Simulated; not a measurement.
**Al2GaN3: a trial structure relaxed**

The task: take a trial cell of Al2GaN3 to zero force and stress.

Method: DFT PBE, scalar-relativistic, plane waves, PAW.

## (1) The starting structure

It takes space group R-3m (No. 166, trigonal). Conventional cell: a = 4.146 Å, b = 4.146 Å, c = 18.320 Å, α = 90.00°, β = 90.00°, γ = 120.00°. Around Al (site symmetry 3m) lie 3 N at 2.23 Å. Ga (site symmetry -3m) has 6 Al at 2.67 Å as nearest neighbours. Around N (site symmetry 2/m) lie 4 N at 2.07 Å and 2 Al at 2.23 Å.

As a file:

```cif
data_structure
_symmetry_space_group_name_H-M 'R-3m:H'
_symmetry_Int_Tables_number 166
_cell_length_a 4.1463
_cell_length_b 4.1463
_cell_length_c 18.3199
_cell_angle_alpha 90.000
_cell_angle_beta 90.000
_cell_angle_gamma 120.000
_cell_volume 272.76
loop_
_atom_site_label
_atom_site_type_symbol
_atom_site_symmetry_multiplicity
_atom_site_Wyckoff_symbol
_atom_site_fract_x
_atom_site_fract_y
_atom_site_fract_z
_atom_site_occupancy
Al1 Al 6 c 0.00000 0.00000 0.76935 1
Ga1 Ga 3 b 0.66667 0.33333 0.83333 1
N1 N 9 e 0.50000 0.00000 0.00000 1
```

Recipe of the guess: random cell by space group and Wyckoff sites (R-3m, No. 166). The dimensions are guesses.

## (2) Probe: one point on a coarse mesh

The input, input.yaml:

```yaml
crystal:
  lattice:
    - [2.07315413, 1.1969361, 6.10663896]
    - [-2.07315413, 1.1969361, 6.10663896]
    - [0.0, -2.39387219, 6.10663896]
  atoms:
    - { symbol: Al, position: [0.7693458, 0.7693458, 0.7693458] }
    - { symbol: Al, position: [0.2306542, 0.2306542, 0.2306542] }
    - { symbol: Ga, position: [0.5, 0.5, 0.5] }
    - { symbol: "N", position: [0.5, 0.5, 0.0] }
    - { symbol: "N", position: [0.0, 0.5, 0.5] }
    - { symbol: "N", position: [0.5, 0.0, 0.5] }
basis:
  ecutwfc: 420
kpoints:
  mp_grid: { grid: [6, 6, 6] }
hamiltonian:
  xc: pbe
scf:
  occupations: { method: gaussian, width: 0.1 }
  lower_state_search: "off"
output:
  forces: true
  stress: true
  eigenvalues: true
```

The run is started by

```sh
> dft run input.yaml --threads 1 --pin off --max-ram 2560MiB --backend cpu --events-out ev --progress --plain --runs-dir out
```

The log of the run, cut to the lines that bear on the results:

```text
[...]
SCF converged after 7 iterations
Free energy (F): -6001.544802 eV
[...]
E sigma→0 (E₀):  -6001.526728 eV
Entropy (-TS):   -0.036148 eV (-6.025 meV/atom)
Fermi energy:    5.609913 eV
[...]
--- Forces (eV/Å), atoms counted from 1 ---
  atom   1  Al    -0.00000000    -0.00000000    -3.48358755
  atom   2  Al     0.00000000     0.00000000     3.48358755
  atom   3  Ga    -0.00000000     0.00000000    -0.00000000
  atom   4  N      0.00000000    -0.00000000    -0.00000000
  atom   5  N     -0.00000000     0.00000000    -0.00000000
  atom   6  N      0.00000000     0.00000000    -0.00000000
[...]
--- Stress (GPa, compression-positive) ---
       -4.676956      -0.000000       0.000000
       -0.000000      -4.676956      -0.000000
        0.000000      -0.000000     -26.658134
  P = ⅓ Tr σ = -12.0040 GPa (-120.040 kbar)
--- Band table (eV; the first three rows and the last of 32) ---
  k-point 0: bands = ["-10.9751", "-9.1842", "-9.1842", "-9.1668", "-9.1226", "-9.1226", "-5.1063", "-5.1063", "-3.0623", "-1.9457", "-0.2689", "2.0983", "2.0983", "4.4754", "4.4754", "6.0111", "7.6130", "7.6130", "8.5596", "8.6292", "8.6292", "9.3773", "10.3302"]
[...]
```

Wall time 4 s (1 thread of Arm Neoverse V2, shared host); peak memory 0.36 GiB.

From the probe: pressure -12.0 GPa, largest force 3.48 eV/Å, gap on this mesh none (metal). A cheap, loose relaxation comes first.

## (3) Spin check on a coarse mesh

Edit input.yaml of step 2 so:

```diff
@@ -9,5 +9,5 @@
     - { symbol: Ga, position: [0.5, 0.5, 0.5] }
-    - { symbol: "N", position: [0.5, 0.5, 0.0] }
-    - { symbol: "N", position: [0.0, 0.5, 0.5] }
-    - { symbol: "N", position: [0.5, 0.0, 0.5] }
+    - { symbol: "N", position: [0.5, 0.5, 0.0], spin: 1.0 }
+    - { symbol: "N", position: [0.0, 0.5, 0.5], spin: 1.0 }
+    - { symbol: "N", position: [0.5, 0.0, 0.5], spin: 1.0 }
 basis:
@@ -25 +25,4 @@
   eigenvalues: true
+  populations: true
+magnetization:
+  spin_polarized: true
```

The run is started by

```sh
> dft run input.yaml --threads 1 --pin off --max-ram 2560MiB --backend cpu --events-out ev --progress --plain --runs-dir out
```

The log of the run, cut to the lines that bear on the results:

```text
[...]
SCF converged after 16 iterations
Magnetization: 0.8511 μB (17.4256 up, 16.5744 down)
Absolute magnetization: 0.9213 μB (∫|ρ↑−ρ↓|, with the PAW one-centre terms)
Spin contamination: 0.0261 ħ² per cell (⟨S²⟩ above its minimum at these occupations)
[...]
       -0.000000      -0.000000     -26.016545
  P = ⅓ Tr σ = -12.0943 GPa (-120.943 kbar)
--- Band table (eV; the first three rows and the last of 64) ---
[... band rows left out ...]
[...]
--- Löwdin populations: 6 sites ---
  site symbol       q [e]    m [muB]
     0     Al      2.3029    -0.0184
     1     Al      2.3029    -0.0184
     2     Ga     13.3814    -0.0055
     3      N      5.2842     0.2974
     4      N      5.2842     0.2974
     5      N      5.2842     0.2974
  spilling = 0.004710 (of n_electrons = 34.000000)
```

Run time: 16 s. Hardware: 1 thread of Arm Neoverse V2, shared host; peak memory 0.41 GiB.

Per atom:

| atom | moment in the atom's sphere (μB) | Löwdin electrons |
| --- | --- | --- |
| Al1 | 0.00 | 2.30 |
| Al2 | 0.00 | 2.30 |
| Ga3 | 0.00 | 13.38 |
| N4 | 0.25 | 5.28 |
| N5 | 0.25 | 5.28 |
| N6 | 0.25 | 5.28 |

The Löwdin counts miss 0.16 of the 34 electrons, which the atomic orbitals do not span, so they are no charges.

The same cell is solved with trial moments on N. The largest site moment that stays is 0.25 μB and the cell's total 0.85 μB. The workflow keeps spin only above 0.25 μB on a site, so the next run goes without spin, although a moment survived, so a magnetic state may lie a little lower.

(Part 1 of 3 ends here.)
